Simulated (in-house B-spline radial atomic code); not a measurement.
# Es³⁺ in a hard spherical wall, part 2 of 2

What does confinement do to Es³⁺? The free system is solved first, then the same system inside hard walls. More than one configuration is followed.

Calculated with an in-house B-spline radial atomic code; non-relativistic PBE, spin-polarised. What does confinement do to Es³⁺? The free system is solved first, then the same system inside hard walls. More than one configuration is followed. The steps go on from the part before.

## 9. Wall at 6.13 bohr, configuration [Xe] 4f14 5d10 5f11 6s2 6p5

The run's settings:

```ini
Z = 99
electrons = 96.0
configuration = [Xe] 4f14 5d10 5f11 6s2 6p5
hamiltonian = nr
method = pbe,pbe
spin_polarised = True
wall_radius = 6.13
```

Result record:

```text
{
  "status": "converged",
  "scf [iteration, energy, orbital gradient]": [
    [1, -30509.9141993, 1.33],
    [2, -30517.7719961, 1.06],
    [3, -30546.8705309, 0.198],
    [4, -30547.6020498, 0.0582],
    [5, -30547.6882148, 0.0304],
    [6, -30547.7019918, 0.00292],
    [7, -30547.7021347, 0.00168],
    [8, -30547.7022318, 4.73e-05],
    [9, -30547.7022319, 3.37e-06],
    [10, -30547.7022319, 2.56e-07]
  ],
  "energy [hartree]": {"total": -30547.7022319, "kinetic": 30542.0330402, "nuclear": -72404.4952369, "coulomb": 11805.6323804, "xc": -490.872415505},
  "orbitals [hartree, bohr; first row names the columns]": [
    ["name", "occ", "eps", "<r>"],
    ["1s up", 1.0, -4300.0767, 0.015266],
    ["1s down", 1.0, -4300.0753, 0.015266],
    ["2s up", 1.0, -757.62782, 0.063716],
    ["2s down", 1.0, -757.62548, 0.063715],
    ["2p up", 3.0, -734.89427, 0.05368],
    ["2p down", 3.0, -734.89215, 0.05368],
    ["3s up", 1.0, -196.07891, 0.15773],
    ["3s down", 1.0, -196.05693, 0.15773],
    ["3p up", 3.0, -184.7726, 0.14929],
    ["3p down", 3.0, -184.7521, 0.14929],
    ["3d up", 5.0, -163.64525, 0.12895],
    ["3d down", 5.0, -163.6299, 0.12895],
    ["4s up", 1.0, -51.881813, 0.33215],
    ["4s down", 1.0, -51.872555, 0.33212],
    ["4p up", 3.0, -46.522909, 0.33031],
    ["4p down", 3.0, -46.512975, 0.33028],
    ["4d up", 5.0, -36.493238, 0.32384],
    ["4d down", 5.0, -36.481534, 0.3238],
    ["5s up", 1.0, -12.004897, 0.67276],
    ["5s down", 1.0, -11.935992, 0.67214],
    ["5p up", 3.0, -9.8329722, 0.69696],
    ["5p down", 3.0, -9.7618453, 0.69624],
    ["4f up", 7.0, -22.483847, 0.30559],
    ["4f down", 7.0, -22.466183, 0.30555],
    ["5d up", 5.0, -5.9826249, 0.76178],
    ["5d down", 5.0, -5.9069531, 0.76082],
    ["5f up", 7.0, -1.4683524, 1.0333],
    ["5f down", 4.0, -1.3884776, 1.0379],
    ["6s up", 1.0, -2.3768293, 1.5121],
    ["6s down", 1.0, -2.3069211, 1.5219],
    ["6p up", 3.0, -1.7708028, 1.6835],
    ["6p down", 2.0, -1.7089945, 1.7009]
  ],
  "sum_r [bohr^k]": {"-1": 731.3585, "1": 49.1517, "2": 50.25213},
  "pressure [GPa]": 0.01204125,
  "energy_minus_base [hartree]": 0.296613611
}
```

Wall time 0.1 s (1 thread, shared host).

## 10. Wall at 3.14 bohr, configuration [Xe] 4f14 5d10 5f11 6s2 6p5

The settings differ from step 9 so:

```diff
@@ -6,2 +6,2 @@
 spin_polarised = True
-wall_radius = 6.13
+wall_radius = 3.14
```

Result record:

```text
{
  "status": "converged",
  "scf [iteration, energy, orbital gradient]": [
    [1, -30538.8779536, 1.33],
    [2, -30536.6622386, 0.582],
    [3, -30547.1896227, 0.0689],
    [4, -30547.2576061, 0.0121],
    [5, -30547.2579503, 0.00928],
    [6, -30547.2613718, 0.00515],
    [7, -30547.2620646, 0.000457],
    [8, -30547.2620726, 1.33e-05],
    [9, -30547.2620726, 3.89e-07]
  ],
  "energy [hartree]": {"total": -30547.2620726, "kinetic": 30545.4138968, "nuclear": -72423.5545524, "coulomb": 11822.0748129, "xc": -491.19622998},
  "orbitals [hartree, bohr; first row names the columns]": [
    ["name", "occ", "eps", "<r>"],
    ["1s up", 1.0, -4299.8856, 0.015266],
    ["1s down", 1.0, -4299.8841, 0.015266],
    ["2s up", 1.0, -757.44173, 0.063716],
    ["2s down", 1.0, -757.43936, 0.063716],
    ["2p up", 3.0, -734.70747, 0.05368],
    ["2p down", 3.0, -734.70527, 0.05368],
    ["3s up", 1.0, -195.89595, 0.15773],
    ["3s down", 1.0, -195.87402, 0.15773],
    ["3p up", 3.0, -184.58943, 0.14929],
    ["3p down", 3.0, -184.56896, 0.14929],
    ["3d up", 5.0, -163.46175, 0.12895],
    ["3d down", 5.0, -163.4464, 0.12895],
    ["4s up", 1.0, -51.702129, 0.33216],
    ["4s down", 1.0, -51.692809, 0.33213],
    ["4p up", 3.0, -46.343189, 0.33032],
    ["4p down", 3.0, -46.333187, 0.33029],
    ["4d up", 5.0, -36.313432, 0.32385],
    ["4d down", 5.0, -36.301667, 0.32381],
    ["5s up", 1.0, -11.834126, 0.67301],
    ["5s down", 1.0, -11.765263, 0.67239],
    ["5p up", 3.0, -9.663111, 0.69734],
    ["5p down", 3.0, -9.592026, 0.69661],
    ["4f up", 7.0, -22.303816, 0.30562],
    ["4f down", 7.0, -22.286126, 0.30557],
    ["5d up", 5.0, -5.8157357, 0.76278],
    ["5d down", 5.0, -5.740082, 0.76181],
    ["5f up", 7.0, -1.3122101, 1.0244],
    ["5f down", 4.0, -1.2317137, 1.0265],
    ["6s up", 1.0, -2.2398865, 1.4799],
    ["6s down", 1.0, -2.168012, 1.486],
    ["6p up", 3.0, -1.6098211, 1.5886],
    ["6p down", 2.0, -1.5435026, 1.5961]
  ],
  "sum_r [bohr^k]": {"-1": 731.5511, "1": 48.49413, "2": 47.37316},
  "pressure [GPa]": 290.434,
  "energy_minus_base [hartree]": 0.736772838
}
```

It took 0.09 s on 1 thread, shared host.

## 11. Wall at 1.36 bohr, configuration [Xe] 4f14 5d10 5f11 6s2 6p5

The settings differ from step 10 so:

```diff
@@ -6,2 +6,2 @@
 spin_polarised = True
-wall_radius = 3.14
+wall_radius = 1.36
```

Result record:

```text
{
  "status": "converged",
  "scf [iteration, energy, orbital gradient]": [
    [1, -30459.0161064, 1.31],
    [2, -30460.9833895, 0.122],
    [3, -30461.1924953, 0.0352],
    [4, -30461.2081815, 0.0156],
    [5, -30461.2101534, 0.0034],
    [6, -30461.2103108, 0.000704],
    [7, -30461.2103182, 4.03e-05],
    [8, -30461.2103182, 6.07e-07]
  ],
  "energy [hartree]": {"total": -30461.2103182, "kinetic": 30882.6630145, "nuclear": -73250.1911149, "coulomb": 12411.8586614, "xc": -505.54087919},
  "orbitals [hartree, bohr; first row names the columns]": [
    ["name", "occ", "eps", "<r>"],
    ["1s up", 1.0, -4291.6555, 0.015267],
    ["1s down", 1.0, -4291.6458, 0.015267],
    ["2s up", 1.0, -749.52401, 0.063724],
    ["2s down", 1.0, -749.51643, 0.063723],
    ["2p up", 3.0, -726.74202, 0.053688],
    ["2p down", 3.0, -726.73222, 0.053688],
    ["3s up", 1.0, -188.35631, 0.15787],
    ["3s down", 1.0, -188.31696, 0.15786],
    ["3p up", 3.0, -177.01537, 0.14944],
    ["3p down", 3.0, -176.97732, 0.14943],
    ["3d up", 5.0, -155.81219, 0.12909],
    ["3d down", 5.0, -155.78244, 0.12908],
    ["4s up", 1.0, -44.889851, 0.33416],
    ["4s down", 1.0, -44.868272, 0.33411],
    ["4p up", 3.0, -39.525444, 0.33264],
    ["4p down", 3.0, -39.50223, 0.33258],
    ["4d up", 5.0, -29.474475, 0.32697],
    ["4d down", 5.0, -29.448221, 0.3269],
    ["5s up", 1.0, -6.6011918, 0.68247],
    ["5s down", 1.0, -6.4970569, 0.68207],
    ["5p up", 3.0, -4.4615088, 0.70019],
    ["5p down", 3.0, -4.3559379, 0.69979],
    ["4f up", 7.0, -15.394552, 0.31075],
    ["4f down", 7.0, -15.359058, 0.31066],
    ["5d up", 5.0, -0.58293947, 0.73391],
    ["5d down", 5.0, -0.47508187, 0.7335],
    ["5f up", 7.0, 4.4624719, 0.77758],
    ["5f down", 4.0, 4.5731467, 0.7772],
    ["6s up", 1.0, 7.9140617, 0.8533],
    ["6s down", 1.0, 8.0199162, 0.85347],
    ["6p up", 3.0, 9.5005146, 0.84435],
    ["6p down", 2.0, 9.6053983, 0.84454]
  ],
  "sum_r [bohr^k]": {"-1": 739.9009, "1": 40.64875, "2": 27.43161},
  "pressure [GPa]": 398156.9,
  "energy_minus_base [hartree]": 86.7885273
}
```

Run time: 0.08 s. Hardware: 1 thread, shared host.

## 12. Results

This closing draws on all 2 parts.

| configuration | radius (bohr) | energy above the free system (eV) | pressure (GPa) | highest level (eV) |
| --- | --- | --- | --- | --- |
| [Rn] 5f10 | 6.13 | 0.0014 | 0.0103 | -40.554 (5f down) |
| [Rn] 5f10 | 3.14 | 12.181 | 300 | -36.355 (5f down) |
| [Rn] 5f10 | 1.36 | 2498.42 | 421623 | 259.86 (6p down) |
| [Xe] 4f14 5d9 5f11 6s2 6p6 | 6.13 | 123.94 | 0.00967 | -41.646 (5f down) |
| [Xe] 4f14 5d9 5f11 6s2 6p6 | 3.14 | 135.86 | 295 | -37.540 (5f down) |
| [Xe] 4f14 5d9 5f11 6s2 6p6 | 1.36 | 2635.84 | 424237 | 259.26 (6p down) |
| [Xe] 4f14 5d10 5f11 6s2 6p5 | 6.13 | 8.071 | 0.012 | -37.782 (5f down) |
| [Xe] 4f14 5d10 5f11 6s2 6p5 | 3.14 | 20.049 | 290 | -33.517 (5f down) |
| [Xe] 4f14 5d10 5f11 6s2 6p5 | 1.36 | 2361.64 | 398157 | 261.38 (6p down) |

What this shows: For [Rn] 5f10 the energy above the free reference is 0.0014 eV at 6.13 bohr and 2498.42 eV at 1.36 bohr, where the electrons press on it with 421623 GPa. Its highest level passes zero between 3.14 and 1.36 bohr; in smaller spheres the level is positive, pushed up by confinement, and the wall keeps the electron in. Of [Rn] 5f10 and [Xe] 4f14 5d9 5f11 6s2 6p6, the first stays lower at every radius that both share. At 1.36 bohr the lowest of all 3 is [Xe] 4f14 5d10 5f11 6s2 6p5. A hard wall is a crude model of an atom's surroundings.
